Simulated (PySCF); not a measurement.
# C2H4ClFGaN: NMR shifts at several levels of theory

Aim: compute the NMR shifts of C2H4ClFGaN (`CC#[N+][Ga@@H-]([F])[Cl]`) at several levels, and see how far they spread and what each costs.

The runs use PySCF 2.14.0, with density-fitted response routines of our own; the level of theory stands in each step. All values are computed, except where a source is named. Atoms are numbered from 0 throughout.

### Step 1. The starting structure

10 atoms, charge 0, multiplicity 1; geometry from: GFN2-xTB. The atoms were then displaced at random by about 0.01 Å, so the start is not that level's minimum.

Bonds of the start (Å): C0–C1 1.40, C1–N2 1.13, N2–Ga3 2.18, Ga3–F4 1.79, Ga3–Cl5 2.08, C0–H6 1.10, C0–H7 1.11, C0–H8 1.06, Ga3–H9 1.51.

### Step 2. Optimising the geometry at PBE0-D3(BJ)/def2-SVP

What the job is given:

```
{"job": {"xc": "PBE0", "basis": "def2-SVP", "d3": "d3bj", "grid": 1, "shake": 0.01, "kind": "geom"}, "charge": 0, "multiplicity": 1}
C     -2.072580    -0.243570     0.170790
C     -0.722130    -0.008160     0.443080
N      0.370680     0.164990     0.684330
Ga     2.366180     0.207470    -0.201320
F      1.864400    -1.127790    -1.282440
Cl     2.359740     2.098670    -1.073070
H     -2.698030     0.224970     0.949220
H     -2.320130     0.243940    -0.798550
H     -2.287210    -1.284500     0.133430
H      3.189500    -0.296940     0.953470
```

The run is started by

```sh
> OMP_NUM_THREADS=1 python probes_run.py task.json out
```

One launch serves the whole session: the jobs run in the order shown.

Output:

```text
step   0  E = -2617.13824636  max force = 0.056771
step   1  E = -2617.14690472  max force = 0.004832
step   2  E = -2617.14712626  max force = 0.004241
step   3  E = -2617.14747457  max force = 0.003703
step   4  E = -2617.14770674  max force = 0.002796
step   5  E = -2617.14792335  max force = 0.002457
step   6  E = -2617.14815186  max force = 0.001749
step   7  E = -2617.14841325  max force = 0.002219
step   8  E = -2617.14848327  max force = 0.002323
step   9  E = -2617.14851264  max force = 0.001861
step  10  E = -2617.14851979  max force = 0.001746
step  11  E = -2617.14852193  max force = 0.001651
step  12  E = -2617.14852649  max force = 0.001603
step  13  E = -2617.14852969  max force = 0.001591
step  14  E = -2617.14852976  max force = 0.001604
step  15  E = -2617.14852910  max force = 0.001623
step  16  E = -2617.14852861  max force = 0.001634
step  17  E = -2617.14852837  max force = 0.001642
step  18  E = -2617.14852825  max force = 0.001645
step  19  E = -2617.14852820  max force = 0.001646
step  20  E = -2617.14852817  max force = 0.001647
step  21  E = -2617.14852813  max force = 0.001648
step  22  E = -2617.14852810  max force = 0.001649
step  23  E = -2617.14852807  max force = 0.001650
step  24  E = -2617.14852804  max force = 0.001652
step  25  E = -2617.14852801  max force = 0.001652
step  26  E = -2617.14852799  max force = 0.001652
step  27  E = -2617.14852798  max force = 0.001653
step  28  E = -2617.14852796  max force = 0.001653
step  29  E = -2617.14852795  max force = 0.001654
step  30  E = -2617.14852794  max force = 0.001654
step  31  E = -2617.14852793  max force = 0.001655
step  32  E = -2617.14852792  max force = 0.001655
step  33  E = -2617.14852792  max force = 0.001655
step  34  E = -2617.14852791  max force = 0.001655
step  35  E = -2617.14852791  max force = 0.001655
step  36  E = -2617.14852791  max force = 0.001656
step  37  E = -2617.14852791  max force = 0.001656
step  38  E = -2617.14852791  max force = 0.001655
step  39  E = -2617.14852791  max force = 0.001655
step  40  E = -2617.14852792  max force = 0.001656
step  41  E = -2617.14852792  max force = 0.001656
step  42  E = -2617.14852792  max force = 0.001656
step  43  E = -2617.14852793  max force = 0.001656
step  44  E = -2617.14852793  max force = 0.001656
step  45  E = -2617.14852794  max force = 0.001656
optimisation not converged
```

Run time: 4.6 min. Hardware: 1 thread of Arm Neoverse V1, shared host; peak memory 0.52 GiB.

Along the way: (not every step is listed)

```
step  energy from step 0 (eV)  largest force component (eV/Å)
   0                   0.0000                          2.9193
   1                  -0.2356                          0.2485
   2                  -0.2416                          0.2181
   3                  -0.2511                          0.1904
   4                  -0.2574                          0.1438
   5                  -0.2633                          0.1263
   6                  -0.2695                          0.0899
   7                  -0.2767                          0.1141
   8                  -0.2786                          0.1195
  11                  -0.2796                          0.0849
  14                  -0.2798                          0.0825
  17                  -0.2798                          0.0844
  20                  -0.2798                          0.0847
  23                  -0.2798                          0.0848
  26                  -0.2798                          0.0849
  29                  -0.2798                          0.0851
  32                  -0.2798                          0.0851
  35                  -0.2798                          0.0851
  38                  -0.2798                          0.0851
  40                  -0.2798                          0.0852
  41                  -0.2798                          0.0852
  42                  -0.2798                          0.0852
  43                  -0.2798                          0.0852
  44                  -0.2798                          0.0852
  45                  -0.2798                          0.0852
```

Close pairs (by a distance rule), those that changed most:

```
   bond  before (Å)  after (Å)  change (Å)
Ga3–Cl5       2.082      2.172      +0.090
 N2–Ga3       2.184      2.111      -0.072
 Ga3–H9       1.505      1.554      +0.049
  C0–C1       1.398      1.445      +0.047
  C0–H8       1.063      1.099      +0.036
 Ga3–F4       1.790      1.766      -0.024
  C1–N2       1.132      1.151      +0.018
  C0–H7       1.113      1.100      -0.013
```

The final coordinates are the input of the step that follows.

The optimisation stopped before it met its thresholds, so this geometry is not quite a stationary point, and what follows inherits that.

```
                         at the end point                value
  point group (found at 0.08 Å tolerance)                   C1
rotational constants (GHz, main isotopes)  2.722, 1.054, 0.854
                        dipole moment (D)                 8.76
```

### Step 3. Nuclear shieldings: PBE0/pcSseg-1

What the job is given:

```
{"job": {"kind": "nmr", "xc": "PBE0", "basis": "pcSseg-1", "pop": false}, "charge": 0, "multiplicity": 1}
C     -2.233987    -0.129944     0.132947
C     -0.791150    -0.074864     0.186891
N      0.357650    -0.016521     0.217666
Ga     2.450095     0.043199    -0.056785
F      2.459060    -1.164038    -1.345661
Cl     2.549475     2.071057    -0.828608
H     -2.659023     0.360830     1.019920
H     -2.584254     0.388189    -0.771442
H     -2.564804    -1.177715     0.101564
H      3.066873    -0.320672     1.322321
```

Method: GIAO PBE0/pcSseg-1 NMR shielding, non-relativistic, gas phase.

Output:

```text
coarse grid: 44400 points
cycle   1  E = -2617.3009410536  dE = -1.178e-01  |g| = 1.194e+00  |ddm| = 2.984e+00
cycle   2  E = -2616.9874163620  dE =  3.135e-01  |g| = 1.858e+00  |ddm| = 1.713e+00
cycle   3  E = -2617.4551000439  dE = -4.677e-01  |g| = 2.939e-01  |ddm| = 1.184e+00
cycle   4  E = -2617.4674520865  dE = -1.235e-02  |g| = 1.133e-01  |ddm| = 2.109e-01
cycle   5  E = -2617.4689164193  dE = -1.464e-03  |g| = 6.848e-02  |ddm| = 8.973e-02
cycle   6  E = -2617.4698039614  dE = -8.875e-04  |g| = 4.112e-03  |ddm| = 3.510e-02
cycle   7  E = -2617.4698067111  dE = -2.750e-06  |g| = 1.591e-03  |ddm| = 4.509e-03
final grid: 91536 points
cycle   8  E = -2617.4698416658  dE = -1.227e-07  |g| = 1.650e-03  |ddm| = 2.576e-03
cycle   9  E = -2617.4698415472  dE =  1.186e-07  |g| = 1.942e-03  |ddm| = 2.295e-03
cycle  10  E = -2617.4698421513  dE = -6.041e-07  |g| = 2.760e-04  |ddm| = 1.191e-03
cycle  11  E = -2617.4698421641  dE = -1.277e-08  |g| = 4.014e-05  |ddm| = 1.847e-04
cycle  12  E = -2617.4698421643  dE = -2.096e-10  |g| = 6.719e-06  |ddm| = 2.202e-05
converged SCF energy = -2617.4698421643

GIAO shielding tensors (ppm)
atom      isotropic    diamagn.    paramagn.     s11        s22        s33       span
  0 C      183.309     248.988     -65.679    174.518    174.853    200.556     26.039
  1 C       62.218     270.153    -207.934    -46.670    -44.081    277.406    324.076
  2 N       21.191     340.402    -319.211   -134.125   -128.166    325.864    459.989
  3 Ga    1546.862    2637.253   -1090.391   1302.907   1594.266   1743.413    440.505
  4 F      353.107     476.807    -123.700    293.504    365.815    400.002    106.498
  5 Cl     958.755    1149.185    -190.430    862.041    947.983   1066.242    204.201
  6 H       29.067      26.722       2.344     24.168     26.808     36.224     12.056
  7 H       28.910      27.418       1.492     23.898     27.121     35.709     11.812
  8 H       29.027      26.941       2.086     24.083     26.808     36.190     12.107
  9 H       26.711      27.046      -0.336     20.461     20.977     38.694     18.233
```

Wall time 15 s (1 thread of Arm Neoverse V1, shared host); peak memory 0.89 GiB.

Shifts follow as δ = σ(reference) − σ, with reference shieldings (ppm) from runs at the same level and on the same kind of geometry: ¹H TMS 31.27, ¹³C TMS 184.4, ¹⁹F CFCl3 177.2, ¹⁵N NH3 265.7, ⁷¹Ga GaH4- 1710, ³⁵Cl HCl 943. The references are single molecules in the gas phase, so shifts against H2O, NH3, PH3, H3PO4 or CFCl3 are not on the usual liquid scales and can be off by tens of ppm. Shifts against hydride references such as AlH4− lie on their own scale. Atoms listed in one row are averaged.

```
     atoms                                 environment  σ (ppm)  δ (ppm)
        C1                       nitrilium-type carbon     62.2    122.2
        C0                methyl carbon α to a nitrile    183.3      1.1
        H9         hydrogen on a Ga bonded to Cl, F, N    26.71     4.56
H6, H7, H8  hydrogen on a methyl carbon α to a nitrile    29.00     2.27
        N2            donor nitrogen of a Lewis adduct     21.2    244.5
       Ga3                    Ga bonded to Cl, F, N, H     1547      163
        F4                       fluorine bonded to Ga    353.1   -175.9
       Cl5                       chlorine bonded to Ga      959      -15
```

### Step 4. NMR shieldings: mPW1PW91/pcSseg-1

Settings changed since step 3:

```diff
@@ -1,2 +1,2 @@
-{"job": {"kind": "nmr", "xc": "PBE0", "basis": "pcSseg-1", "pop": false}, "charge": 0, "multiplicity": 1}
+{"job": {"kind": "nmr", "xc": "mPW1PW91", "basis": "pcSseg-1", "pop": false}, "charge": 0, "multiplicity": 1}
 C     -2.233987    -0.129944     0.132947
```

Level: GIAO mPW1PW91/pcSseg-1 NMR shielding, non-relativistic, gas phase.

Output:

```text
coarse grid: 44400 points
cycle   1  E = -2618.0778107394  dE = -1.143e-01  |g| = 1.194e+00  |ddm| = 2.983e+00
cycle   2  E = -2617.7534931181  dE =  3.243e-01  |g| = 1.875e+00  |ddm| = 1.731e+00
cycle   3  E = -2618.2345265087  dE = -4.810e-01  |g| = 2.936e-01  |ddm| = 1.196e+00
cycle   4  E = -2618.2468807785  dE = -1.235e-02  |g| = 1.144e-01  |ddm| = 2.120e-01
cycle   5  E = -2618.2483897080  dE = -1.509e-03  |g| = 6.883e-02  |ddm| = 9.037e-02
cycle   6  E = -2618.2492825516  dE = -8.928e-04  |g| = 4.262e-03  |ddm| = 3.521e-02
cycle   7  E = -2618.2492854940  dE = -2.942e-06  |g| = 1.673e-03  |ddm| = 4.612e-03
final grid: 91536 points
cycle   8  E = -2618.2493074605  dE = -1.246e-07  |g| = 1.723e-03  |ddm| = 2.675e-03
cycle   9  E = -2618.2493073319  dE =  1.286e-07  |g| = 2.021e-03  |ddm| = 2.384e-03
cycle  10  E = -2618.2493079830  dE = -6.512e-07  |g| = 2.986e-04  |ddm| = 1.235e-03
cycle  11  E = -2618.2493079978  dE = -1.479e-08  |g| = 4.853e-05  |ddm| = 1.976e-04
cycle  12  E = -2618.2493079981  dE = -3.179e-10  |g| = 1.550e-05  |ddm| = 2.882e-05
converged SCF energy = -2618.2493079981

GIAO shielding tensors (ppm)
atom      isotropic    diamagn.    paramagn.     s11        s22        s33       span
  0 C      182.107     248.719     -66.612    173.387    173.715    199.218     25.831
  1 C       61.504     270.335    -208.830    -47.784    -45.194    277.490    325.275
  2 N       20.312     340.529    -320.217   -135.359   -129.436    325.729    461.088
  3 Ga    1544.825    2637.422   -1092.598   1300.690   1591.275   1742.509    441.818
  4 F      354.038     476.937    -122.899    294.498    366.430    401.185    106.687
  5 Cl     958.080    1149.372    -191.292    861.071    946.183   1066.985    205.914
  6 H       29.110      26.740       2.370     24.245     26.873     36.212     11.967
  7 H       28.952      27.436       1.516     23.975     27.185     35.698     11.723
  8 H       29.070      26.958       2.111     24.160     26.872     36.178     12.017
  9 H       26.773      27.101      -0.328     20.528     21.044     38.747     18.219
```

Wall time 13 s (1 thread of Arm Neoverse V1, shared host); peak memory 0.88 GiB.

Key values: δ C1 122.0, C0 1.4, N2 243.9, Ga3 158, H9 4.54, H6 2.27 ppm (means over like atoms).

### Step 5. Shielding tensors: WP04/pcSseg-1

Settings changed since step 4:

```diff
@@ -1,2 +1,2 @@
-{"job": {"kind": "nmr", "xc": "mPW1PW91", "basis": "pcSseg-1", "pop": false}, "charge": 0, "multiplicity": 1}
+{"job": {"kind": "nmr", "xc": "WP04", "basis": "pcSseg-1", "pop": false}, "charge": 0, "multiplicity": 1}
 C     -2.233987    -0.129944     0.132947
```

Level: GIAO WP04/pcSseg-1 NMR shielding, non-relativistic, gas phase.

Output:

```text
coarse grid: 44400 points
cycle   1  E = -2637.5341503850  dE = -8.188e-02  |g| = 1.219e+00  |ddm| = 3.032e+00
cycle   2  E = -2636.5628242998  dE =  9.713e-01  |g| = 2.621e+00  |ddm| = 2.481e+00
cycle   3  E = -2637.7528732118  dE = -1.190e+00  |g| = 3.450e-01  |ddm| = 1.896e+00
cycle   4  E = -2637.7728511196  dE = -1.998e-02  |g| = 1.845e-01  |ddm| = 3.890e-01
cycle   5  E = -2637.7766440436  dE = -3.793e-03  |g| = 1.293e-01  |ddm| = 1.659e-01
cycle   6  E = -2637.7798254800  dE = -3.181e-03  |g| = 1.942e-02  |ddm| = 7.029e-02
cycle   7  E = -2637.7798869621  dE = -6.148e-05  |g| = 6.485e-03  |ddm| = 1.292e-02
cycle   8  E = -2637.7798931441  dE = -6.182e-06  |g| = 1.005e-03  |ddm| = 4.102e-03
final grid: 91536 points
cycle   9  E = -2637.7799657462  dE =  1.222e-07  |g| = 1.640e-03  |ddm| = 2.337e-03
cycle  10  E = -2637.7799637811  dE =  1.965e-06  |g| = 3.534e-03  |ddm| = 2.956e-03
cycle  11  E = -2637.7799661565  dE = -2.375e-06  |g| = 7.726e-04  |ddm| = 2.045e-03
cycle  12  E = -2637.7799662745  dE = -1.180e-07  |g| = 1.022e-04  |ddm| = 4.458e-04
cycle  13  E = -2637.7799662765  dE = -1.968e-09  |g| = 1.454e-05  |ddm| = 7.249e-05
cycle  14  E = -2637.7799662765  dE = -4.366e-11  |g| = 2.347e-06  |ddm| = 1.555e-05
converged SCF energy = -2637.7799662765

GIAO shielding tensors (ppm)
atom      isotropic    diamagn.    paramagn.     s11        s22        s33       span
  0 C      168.556     249.205     -80.649    159.544    159.818    186.305     26.760
  1 C       54.420     271.952    -217.532    -58.144    -55.684    277.089    335.233
  2 N       15.344     341.276    -325.933   -142.083   -136.657    324.770    466.852
  3 Ga    1590.808    2642.282   -1051.474   1353.915   1625.440   1793.070    439.155
  4 F      356.592     480.074    -123.482    296.599    358.411    414.767    118.168
  5 Cl     944.589    1153.344    -208.755    842.148    911.932   1079.687    237.539
  6 H       29.306      26.983       2.322     24.799     27.264     35.854     11.055
  7 H       29.148      27.868       1.280     24.534     27.556     35.355     10.821
  8 H       29.263      27.260       2.002     24.712     27.256     35.820     11.108
  9 H       27.585      27.956      -0.371     21.448     21.925     39.383     17.935
```

It took 13 s on 1 thread of Arm Neoverse V1, shared host; peak memory 0.86 GiB.

This run: δ C1 118.0, C0 3.9, N2 231.6, Ga3 76, H9 3.98, H6 2.33 ppm (means over like atoms).

### Step 6. NMR shieldings: B97-2/pcSseg-1

Settings changed since step 5:

```diff
@@ -1,2 +1,2 @@
-{"job": {"kind": "nmr", "xc": "WP04", "basis": "pcSseg-1", "pop": false}, "charge": 0, "multiplicity": 1}
+{"job": {"kind": "nmr", "xc": "B97-2", "basis": "pcSseg-1", "pop": false}, "charge": 0, "multiplicity": 1}
 C     -2.233987    -0.129944     0.132947
```

With the program's defaults for keys left out, this is: GIAO B97-2/pcSseg-1 NMR shielding, non-relativistic, gas phase.

Output:

```text
coarse grid: 44400 points
cycle   1  E = -2618.4184576517  dE = -1.227e-01  |g| = 1.124e+00  |ddm| = 2.985e+00
cycle   2  E = -2618.0530494062  dE =  3.654e-01  |g| = 1.880e+00  |ddm| = 1.780e+00
cycle   3  E = -2618.5671602597  dE = -5.141e-01  |g| = 2.882e-01  |ddm| = 1.252e+00
cycle   4  E = -2618.5791426166  dE = -1.198e-02  |g| = 1.221e-01  |ddm| = 2.262e-01
cycle   5  E = -2618.5808716898  dE = -1.729e-03  |g| = 7.350e-02  |ddm| = 9.737e-02
cycle   6  E = -2618.5819084513  dE = -1.037e-03  |g| = 5.293e-03  |ddm| = 3.856e-02
cycle   7  E = -2618.5819129197  dE = -4.468e-06  |g| = 2.073e-03  |ddm| = 5.285e-03
final grid: 91536 points
cycle   8  E = -2618.5819502691  dE =  3.274e-08  |g| = 2.322e-03  |ddm| = 3.276e-03
cycle   9  E = -2618.5819494737  dE =  7.954e-07  |g| = 3.204e-03  |ddm| = 3.363e-03
cycle  10  E = -2618.5819511085  dE = -1.635e-06  |g| = 7.386e-04  |ddm| = 1.988e-03
cycle  11  E = -2618.5819512121  dE = -1.036e-07  |g| = 1.550e-04  |ddm| = 4.533e-04
cycle  12  E = -2618.5819512169  dE = -4.762e-09  |g| = 1.941e-05  |ddm| = 9.092e-05
cycle  13  E = -2618.5819512169  dE = -5.184e-11  |g| = 3.041e-06  |ddm| = 1.170e-05
converged SCF energy = -2618.5819512169

GIAO shielding tensors (ppm)
atom      isotropic    diamagn.    paramagn.     s11        s22        s33       span
  0 C      181.963     248.787     -66.824    173.334    173.655    198.899     25.565
  1 C       64.290     270.503    -206.212    -43.458    -40.930    277.258    320.716
  2 N       25.757     340.199    -314.442   -127.009   -121.244    325.524    452.533
  3 Ga    1559.178    2638.169   -1078.991   1317.010   1605.531   1754.991    437.981
  4 F      353.671     477.131    -123.459    294.524    364.171    402.319    107.796
  5 Cl     959.116    1149.794    -190.678    863.130    944.962   1069.255    206.125
  6 H       29.167      26.835       2.331     24.341     26.962     36.197     11.855
  7 H       29.011      27.557       1.454     24.073     27.272     35.687     11.614
  8 H       29.127      27.062       2.065     24.257     26.961     36.164     11.908
  9 H       26.880      27.229      -0.348     20.661     21.168     38.812     18.151
```

It took 13 s on 1 thread of Arm Neoverse V1, shared host; peak memory 0.96 GiB.

This run: δ C1 119.4, C0 1.7, N2 237.2, Ga3 147, H9 4.49, H6 2.27 ppm (means over like atoms).

### Step 7. NMR shieldings: BHandHLYP/pcSseg-1

Settings changed since step 6:

```diff
@@ -1,2 +1,2 @@
-{"job": {"kind": "nmr", "xc": "B97-2", "basis": "pcSseg-1", "pop": false}, "charge": 0, "multiplicity": 1}
+{"job": {"kind": "nmr", "xc": "BHandHLYP", "basis": "pcSseg-1", "pop": false}, "charge": 0, "multiplicity": 1}
 C     -2.233987    -0.129944     0.132947
```

Level: GIAO BHandHLYP/pcSseg-1 NMR shielding, non-relativistic, gas phase.

Output:

```text
coarse grid: 44400 points
cycle   1  E = -2617.8281408306  dE = -1.241e-01  |g| = 1.035e+00  |ddm| = 2.920e+00
cycle   2  E = -2617.7527180151  dE =  7.542e-02  |g| = 1.285e+00  |ddm| = 1.259e+00
cycle   3  E = -2617.9765267583  dE = -2.238e-01  |g| = 1.418e-01  |ddm| = 7.173e-01
cycle   4  E = -2617.9791902578  dE = -2.663e-03  |g| = 8.296e-02  |ddm| = 1.208e-01
cycle   5  E = -2617.9803868873  dE = -1.197e-03  |g| = 2.161e-02  |ddm| = 5.279e-02
cycle   6  E = -2617.9804728836  dE = -8.600e-05  |g| = 4.276e-03  |ddm| = 1.425e-02
cycle   7  E = -2617.9804758887  dE = -3.005e-06  |g| = 1.344e-03  |ddm| = 3.849e-03
final grid: 91536 points
cycle   8  E = -2617.9805112913  dE = -1.987e-07  |g| = 1.106e-03  |ddm| = 2.063e-03
cycle   9  E = -2617.9805113352  dE = -4.392e-08  |g| = 1.011e-03  |ddm| = 1.449e-03
cycle  10  E = -2617.9805114779  dE = -1.427e-07  |g| = 1.798e-04  |ddm| = 6.435e-04
cycle  11  E = -2617.9805114844  dE = -6.544e-09  |g| = 3.281e-05  |ddm| = 1.109e-04
cycle  12  E = -2617.9805114847  dE = -2.046e-10  |g| = 1.405e-05  |ddm| = 2.654e-05
converged SCF energy = -2617.9805114847

GIAO shielding tensors (ppm)
atom      isotropic    diamagn.    paramagn.     s11        s22        s33       span
  0 C      183.307     247.701     -64.394    175.431    175.718    198.773     23.342
  1 C       58.843     270.407    -211.565    -53.439    -50.968    280.935    334.374
  2 N       17.597     340.823    -323.227   -139.929   -133.581    326.300    466.229
  3 Ga    1610.783    2636.448   -1025.664   1376.947   1645.020   1810.383    433.436
  4 F      375.411     477.626    -102.215    323.184    387.603    415.447     92.262
  5 Cl     983.713    1149.472    -165.760    895.604    977.628   1077.905    182.301
  6 H       29.200      26.765       2.435     24.250     26.914     36.438     12.188
  7 H       29.036      27.458       1.579     23.975     27.228     35.907     11.932
  8 H       29.156      26.977       2.179     24.160     26.910     36.398     12.238
  9 H       27.154      27.222      -0.068     20.924     21.446     39.090     18.166
```

It took 13 s on 1 thread of Arm Neoverse V1, shared host; peak memory 0.88 GiB.

In short: δ C1 125.1, C0 0.7, N2 247.4, Ga3 137, H9 4.29, H6 2.31 ppm (means over like atoms).

[end of part 1 of 2]
